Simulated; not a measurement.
# LaP: the cost of one run

Program: an electronic-structure code. Level of theory: DFT PBE+D3(BJ), scalar-relativistic, plane waves, PAW. These are calculated values, not measurements.

1 further run of the same task is left out (it didn't finish).

### 1 Starting point

It takes space group P4mm (No. 99, tetragonal). Conventional cell: a = 4.103 Å, b = 4.103 Å, c = 28.000 Å, α = 90.00°, β = 90.00°, γ = 90.00°. Around La (site symmetry 4mm) lie 4 P at 2.91 Å. Around P (site symmetry 4mm) lie 4 La at 2.91 Å.

Coordinates:

```cif
data_structure
_symmetry_space_group_name_H-M 'P4mm'
_symmetry_Int_Tables_number 99
_cell_length_a 4.1028
_cell_length_b 4.1028
_cell_length_c 28.0000
_cell_angle_alpha 90.000
_cell_angle_beta 90.000
_cell_angle_gamma 90.000
_cell_volume 471.32
loop_
_atom_site_label
_atom_site_type_symbol
_atom_site_symmetry_multiplicity
_atom_site_Wyckoff_symbol
_atom_site_fract_x
_atom_site_fract_y
_atom_site_fract_z
_atom_site_occupancy
La1 La 1 a 0.00000 0.00000 0.50357 1
P1 P 1 b 0.50000 0.50000 0.49643 1
```

### 2 Probe: one point at the start

The sheet is isolated along c: the input cuts the Coulomb interaction between periodic copies.

input.yaml reads:

```yaml
crystal:
  lattice:
    - [4.102775, 0.0, 0.0]
    - [0.0, 4.102775, 0.0]
    - [0.0, 0.0, 28.0]
  atoms:
    - { symbol: La, position: [0.0, 0.0, 0.5035714286] }
    - { symbol: P, position: [0.5, 0.5, 0.4964285714] }
  periodic: [true, true, false]
basis:
  ecutwfc: 420
kpoints:
  mp_grid: { grid: [4, 4, 1] }
hamiltonian:
  xc: pbe
  dispersion: d3bj
scf:
  occupations: { method: gaussian, width: 0.1 }
output:
  forces: true
  stress: true
  eigenvalues: true
```

Command:

```console
dft run input.yaml --threads 2 --pin off --max-ram 5632MiB --backend cpu --events-out ev --progress --plain --runs-dir out
```

**Question.** How long does this run take on 2 threads of Arm Neoverse V2, shared host, and how much memory does it need?

About 2.3 s, with a peak of 0.49 GiB.
